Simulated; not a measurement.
# InSb: how the settings move a single-point run

How sensitive is a single-point run of InSb to its settings? A reference run comes first, then one run with altered input. The cell is built on a prototype (wurtzite) and needn't be the phase found in nature.

Method: reference: DFT, HSE06, plane waves, PAW.

1 further run of the same task is left out (for a known fault of the program).

## Step 1: The system as given

Symmetry: P6_3mc, No. 186, hexagonal system. Conventional cell: a = 4.625 Å, b = 4.625 Å, c = 7.610 Å, α = 90.00°, β = 90.00°, γ = 120.00°. In (site symmetry 3m) is surrounded by 4 Sb at 2.84 to 2.85 Å. Sb (site symmetry 3m) is surrounded by 4 In at 2.84 to 2.85 Å.

Coordinates:

```xyz
4
Lattice="4.6247 0.0000 0.0000 -2.3124 4.0051 0.0000 0.0000 0.0000 7.6101" Properties=species:S:1:pos:R:3 pbc="T T T"
In    0.0000    2.6701    0.0037
In    2.3124    1.3350    3.8088
Sb    0.0000    2.6701    2.8500
Sb    2.3124    1.3350    6.6551
```

## Step 2: Reference

File input.yaml:

```yaml
crystal:
  lattice:
    - [4.6247156461, 0.0, 0.0]
    - [-2.312357823, 4.0051212348, 0.0]
    - [0.0, 0.0, 7.610069549]
  atoms:
    - { symbol: In, position: [0.3333333333, 0.6666666667, 0.0004896632] }
    - { symbol: In, position: [0.6666666667, 0.3333333333, 0.5004896632] }
    - { symbol: Sb, position: [0.3333333333, 0.6666666667, 0.3745103368] }
    - { symbol: Sb, position: [0.6666666667, 0.3333333333, 0.8745103368] }
kpoints:
  mp_grid: { grid: [6, 6, 2] }
hamiltonian:
  xc: hse06
scf:
  occupations: { method: fermi_dirac, width: 0.02 }
  n_extra_bands: 5
output:
  forces: true
  stress: true
  eigenvalues: true
```

Command:

```console
> dft run input.yaml --threads 4 --pin off --max-ram 3686MiB --backend cpu --events-out ev --progress --plain --runs-dir out
```

The program printed, cut to the lines that bear on the results:

```text
Warning: output.stress: scf.convergence.dr2_threshold = 1e-7 eV (the SCF's general default) is looser than the 4e-10 eV advised for a printed stress (1e-10 eV for each atom of the cell: 4). What an SCF threshold leaves in a stress goes as its square root, and in the free energy as the [...]
Warning: output.stress: scf.exx.energy_threshold = 1e-6 eV is looser than the 4e-8 eV advised for a stress under a hybrid functional (1e-8 eV for each atom of the cell: 4). Every SCF of the exchange loop can meet its threshold on dr2 while the loop round them stops early: no threshold on [...]
Warning: RAYON_NUM_THREADS=4 ignored (pool sized by the plan → 4); use --threads N
scf.n_extra_bands = 5 over 28 filled bands (N_el = 56.0): the run solves 33 bands
[...]
Pseudopotentials: kind: paw
Pseudopotential: In, paw, valence charge 13, recommended cutoff 420 eV (normal), In.paw
Pseudopotential: Sb, paw, valence charge 15, recommended cutoff 420 eV (normal), Sb.paw
Functional definition: HSE06
[...]
Crystal: 4 atoms, lattice volume = 140.958 Å³
Basis set: ecut = 420 eV, 2779 PW (Γ), exchange–correlation on 64×64×108 points (8 copies of the dense FFT grid, shifted against one another)
Bands: 33, of which v1, the nominal top of the filled ones, is band 28 counted from 1 (27 counted from 0)
Symmetry: 12 space group operations
Space group: P63mc (ITA 186), of the structure as read, at distance tolerance 5.2e-5 Å
k-points: 14 of 72
[...]
SCF iter   1: F=—  HF=-24165.109944 eV  |F-HF|=—  |Δ(HF+E_count)|=         —  Δρ=1.86e-3  dr2=1.16e-2  ethr=1.77e-3  ⟨swp⟩=8.4  Hψ=1930  notcnv=0
[...]
Frozen-core exchange: fock
[...]
SCF 2 stopped early in 5 iterations: F = -24181.763421 eV  dr2 = 4.62e-7
[...]
hybrid outer 1: dexx = +1.906e-2 eV, tail = 6.73e-5 eV
[...]
Frozen-core exchange: fock
[...]
SCF iter   4: F=-24181.763084 eV  HF=-24181.763084 eV  |F-HF|=1.51e-9  |Δ(HF+E_count)|=   1.69e-9  Δρ=1.37e-6  dr2=2.00e-9  ethr=3.01e-11  ⟨swp⟩=4.8  Hψ=1322  notcnv=0  defer=8
[...]
hybrid outer 2: dexx = +7.651e-7 eV, tail = 1.56e-8 eV, Δε = 1.44e-3 eV (about 3.62e-5 eV left of the loop's levels), ΔF = 1.28e-3 eV/Å (tail 3.75e-4)
hybrid SCF converged: 2 outer / 9 inner (+8 warm-up), last move |dexx| = 7.65e-7 eV, tail = 1.56e-8 eV
Stability not checked: this state was not tested for a lower state beside it, because the functional holds exact exchange (a hybrid, or Hartree-Fock), whose exchange loop this test does not read (fock_operator; see scf.lower_state_search)
Free energy (F): -24181.763084 eV
Frozen-core exchange: fock
[...]
E sigma→0 (E₀):  -24181.763077 eV
Entropy (-TS):   -0.000014 eV (-0.004 meV/atom)
Fermi energy:    6.813384 eV
[...]
--- Forces (eV/Å), atoms counted from 1 ---
  atom   1  In    -0.00000000    -0.00000000     0.00035497
  atom   2  In     0.00000000     0.00000000     0.00035497
  atom   3  Sb    -0.00000000    -0.00000000    -0.00035424
  atom   4  Sb     0.00000000     0.00000000    -0.00035424
[...]
--- Stress (GPa, compression-positive) ---
       -0.185855      -0.000000       0.000000
       -0.000000      -0.185855       0.000000
       -0.000000       0.000000      -0.402040
  P = ⅓ Tr σ = -0.2579 GPa (-2.579 kbar)
--- Band table (eV; the first three rows and the last of 14) ---
[...]
```

Run time: 80 s. Hardware: 4 threads of Arm Neoverse N1, shared host; peak memory 2.5 GiB.

## Step 3: Changing settings: occupations.method methfessel_paxton, occupations.width 0.05

input.yaml: that of step 2 with these lines changed.

```diff
@@ -15,3 +15,3 @@
 scf:
-  occupations: { method: fermi_dirac, width: 0.02 }
+  occupations: { method: methfessel_paxton, width: 0.05 }
   n_extra_bands: 5
```

Command:

```console
> dft run input.yaml --threads 4 --pin off --max-ram 3686MiB --backend cpu --events-out ev --progress --plain --runs-dir out
```

The program printed, cut to the lines that bear on the results:

```text
Warning: output.stress: scf.convergence.dr2_threshold = 1e-7 eV (the SCF's general default) is looser than the 4e-10 eV advised for a printed stress (1e-10 eV for each atom of the cell: 4). What an SCF threshold leaves in a stress goes as its square root, and in the free energy as the [...]
Warning: output.stress: scf.exx.energy_threshold = 1e-6 eV is looser than the 4e-8 eV advised for a stress under a hybrid functional (1e-8 eV for each atom of the cell: 4). Every SCF of the exchange loop can meet its threshold on dr2 while the loop round them stops early: no threshold on [...]
Warning: RAYON_NUM_THREADS=4 ignored (pool sized by the plan → 4); use --threads N
scf.n_extra_bands = 5 over 28 filled bands (N_el = 56.0): the run solves 33 bands
[...]
[... 4 set-up lines as earlier in the session ...]
[...]
Crystal: 4 atoms, lattice volume = 140.958 Å³
Basis set: ecut = 420 eV, 2779 PW (Γ), exchange–correlation on 64×64×108 points (8 copies of the dense FFT grid, shifted against one another)
[...]
hybrid SCF converged: 2 outer / 9 inner (+7 warm-up), last move |dexx| = 7.68e-7 eV, tail = 1.57e-8 eV
Stability not checked: this state was not tested for a lower state beside it, because the functional holds exact exchange (a hybrid, or Hartree-Fock), whose exchange loop this test does not read (fock_operator; see scf.lower_state_search)
Free energy (F): -24181.763082 eV
Frozen-core exchange: fock
[...]
E sigma→0 (E₀):  -24181.763083 eV
Entropy (-TS):   0.000005 eV (0.001 meV/atom)
Fermi energy:    6.809991 eV
Step filling:    the computed levels leave a gap of 0.2693 eV = 5.4 smearing widths at the electron count; against every level under it full and every level over it empty, smearing changes F+E_penalty+E_count by +3.45e-4 meV and its σ→0 estimate by -9.72e-4 meV
[...]
--- Forces (eV/Å), atoms counted from 1 ---
  atom   1  In    -0.00000000    -0.00000000     0.00029877
  atom   2  In     0.00000000     0.00000000     0.00029877
  atom   3  Sb    -0.00000000    -0.00000000    -0.00030105
  atom   4  Sb     0.00000000     0.00000000    -0.00030105
[...]
--- Stress (GPa, compression-positive) ---
       -0.186296      -0.000000      -0.000000
       -0.000000      -0.186296       0.000000
        0.000000      -0.000000      -0.402551
  P = ⅓ Tr σ = -0.2584 GPa (-2.584 kbar)
--- Band table (eV; the first three rows and the last of 14) ---
[...]
```

Run time: 80 s. Hardware: 4 threads of Arm Neoverse N1, shared host; peak memory 2.5 GiB.

Changing the smearing hardly moves the energy: 0.0 meV/atom. Cost: 16 SCF cycles against 17.

## Step 4: Side by side

| run | ending | energy change | pressure (GPa) | gap (eV) | force (eV/Å) | cycles | time |
| --- | --- | --- | --- | --- | --- | --- | --- |
| reference | converged | 0 | -0.3 | 0.27 | 0.00 | 17 | 80 s |
| 1: occupations.method methfessel_paxton, occupations.width 0.05 | converged | 0.0 meV/atom (σ→0) | -0.3 | 0.27 | 0.00 | 16 | 80 s |

Residual by cycle in the longest SCF loop of each run; runs are numbered as in the table. The quantity is the density residual dr2, in eV.

| cycle | reference | run 1 |
| --- | --- | --- |
| 1 | 0.0116 | 0.0116 |
| 2 | 6.8e-4 | 6.7e-4 |
| 3 | 9.9e-5 | 9.8e-5 |
| 4 | 8.0e-6 | 7.9e-6 |
| 5 | 2.6e-7 | 2.7e-7 |
| 6 | 2.7e-8 | 2.6e-8 |
| 7 | 9.2e-10 | 8.7e-10 |
| 8 | 5.8e-11 | - |

**Reading.** Changing the smearing leaves the energy as it was (0.0 meV/atom). Cost: 16 SCF cycles against 17.
